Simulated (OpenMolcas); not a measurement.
**SnH4S (Sn(SH)H3), step by step**

Wanted: a single-point energy (HF/ANO-R1), then the excited states (CIS(24,58)/ANO-R1) of SnH4S (Sn(SH)H3). 

Program for the calculation: OpenMolcas 26.06.

## 1. The molecule

SnH4S has 6 atoms, charge 0, and is taken as a singlet. As SMILES, `[H][Sn]([H])([H])[SH]`. Geometry: a GFN2-xTB relaxation, a rough one for these elements and not checked as a minimum.

Bond lengths: Sn1–S2 2.389 Å, S2–H3 1.324 Å, Sn1–H4 1.663 Å, Sn1–H5 1.673 Å, Sn1–H6 1.676 Å. Angles: Sn1–S2–H3 95.6°, S2–Sn1–H4 106.7°, S2–Sn1–H5 110.6°, S2–Sn1–H6 110.3°, H4–Sn1–H5 110.1°, H4–Sn1–H6 110.0°, H5–Sn1–H6 109.1°.

## 2. A single-point energy at HF/ANO-R1 (sfX2C, RICD fitting) (run 1)

Input file step1.inp:

```
&GATEWAY
 Coord
 6
 angstrom
 Sn       0.200320      -0.012540      -0.547580
 S        0.253630       0.008640       1.840730
 H       -1.059420       0.065470       1.998090
 H        1.781600      -0.013620      -1.062170
 H       -0.593590       1.340570      -1.129870
 H       -0.582540      -1.388520      -1.099190
 Basis = ANO-R1
 Group = NoSym
 RICD

&SEWARD

&SCF
 PrOrbitals = 1 1
```

The run is started by

```sh
$ export MOLCAS_MEM=1860
$ pymolcas step1.inp > step1.log
```

Log:

```text
--- Start Module: gateway ---
[...]
--- Stop Module: gateway /rc=_RC_ALL_IS_WELL_ ---
[...]
--- Start Module: seward ---
[...]
      Basis functions           81
--- Stop Module: seward /rc=_RC_ALL_IS_WELL_ ---
[...]
--- Start Module: scf ---
[...]
       Convergence after  10 Iterations
[...]
::    Total SCF energy                              -6574.7789274593
[...]
      Total spin, S                                     0.0000000000
[...]
      Total electronic charge=   70.000000
      Total            charge=   -0.000000
[...]
      Dipole Moment (debye):
      Origin of the operator (angstrom)=    0.2031   -0.0078   -0.0520
                   X= -8.1139E-01               Y=  4.0648E-02               Z= -1.2526E+00           Total=  1.4930E+00
      Quadrupole Moment (debye*angstrom):
[...]
--- Stop Module: scf /rc=_RC_ALL_IS_WELL_ ---
[...]
```

It took 10 s on 1 thread of Arm Neoverse V2, shared host; peak memory 0.28 GiB.

## 3. The vertical excitations at CIS(24,58)/ANO-R1 (sfX2C, RICD fitting) (run 2)

Input file step2.inp:

```
* H4SSn CI singles
>>> EXPORT MOLCAS_PRINT=2

&GATEWAY
  Coord
  6
  angstrom
  Sn       0.200320      -0.012540      -0.547580
  S        0.253630       0.008640       1.840730
  H       -1.059420       0.065470       1.998090
  H        1.781600      -0.013620      -1.062170
  H       -0.593590       1.340570      -1.129870
  H       -0.582540      -1.388520      -1.099190
  Basis=ANO-R1
  Group=NoSym
  RICD

&SEWARD

&RASSCF
  FileOrb=$CurrDir/step1.ScfOrb
  Spin=1
  Nactel=24 1 1
  Inactive=23
  Ras1=12
  Ras2=0
  Ras3=46
  CIRoot=3 3 1
  OrbListing=Nothing
  CIOnly
```

The run is started by

```sh
$ export MOLCAS_MEM=1860
$ pymolcas step2.inp > step2.log
```

Log:

```text
--- Start Module: gateway ---

                                              &GATEWAY

                       available to each process: 1.9 GB of memory, 1 thread

++    Symmetry information:
      ---------------------

                    Character Table for C1

                             E
                    a        1  x, y, xy, Rz, z, xz, Ry, yz, Rx, I
--

++    Basis set information:
      ----------------------

      Basis set label: SN.ANO-R...6S5P3D1F.

      Electronic valence basis set:
      ------------------
      Associated Effective Charge  50.000000 au
      Associated Actual Charge     50.000000 au
      Nuclear Model: Finite nucleus - Gaussian distribution
        Gaussian exponent, Xi/bohr**(-2):  1.90677E+08

[... 133 lines left out ...]
      Nuclear repulsion energy =  249.05168658
[... 40 lines left out ...]
      weights                                0.333 0.333 0.333
[... 23 lines left out ...]
      ************************************************************************************************************************
      *                                            Wave function control section                                             *
      ************************************************************************************************************************

                                         CASCI only, no orbital optimization will be done.
                                         -------------------------------------------------

          iter iter root      energy       change     param      element    value   shift minimum  type update hh:mm:ss
  SKICKJ : Too many orbs : > MXPTSOB
  N, MXPTSOB                    46                   35
 ###############################################################################
 ###    Location: lucia_util/skickj                                          ###
 ###    Redim MXPTSOB                                                        ###
 ###############################################################################

--- Stop Module: rasscf /rc=-6 ---

.########################.
.# Non-zero return code #.
.########################.

    Timing: Wall=9.01 User=8.13 System=0.83
```

Wall time 9.3 s (1 thread of Arm Neoverse V2, shared host); peak memory 0.28 GiB.

The program stopped with an error.

## 4. Summary of results

| quantity | value |
| --- | --- |
| run 1, HF/ANO-R1: total energy | -6574.77893 Eh |
| run 1, HF/ANO-R1: dipole moment | 1.49 D |
| run 1, HF/ANO-R1: HOMO energy | -9.99 eV |
| run 1, HF/ANO-R1: LUMO energy | 1.72 eV |
| run 1, HF/ANO-R1: HOMO–LUMO gap | 11.71 eV |
| run 2, CIS(24,58)/ANO-R1 | no result (crashed) |

Mulliken charges (run 1, HF/ANO-R1) run from -0.39 on S2 to +0.89 on Sn1. 1 of the 2 runs did not end normally.
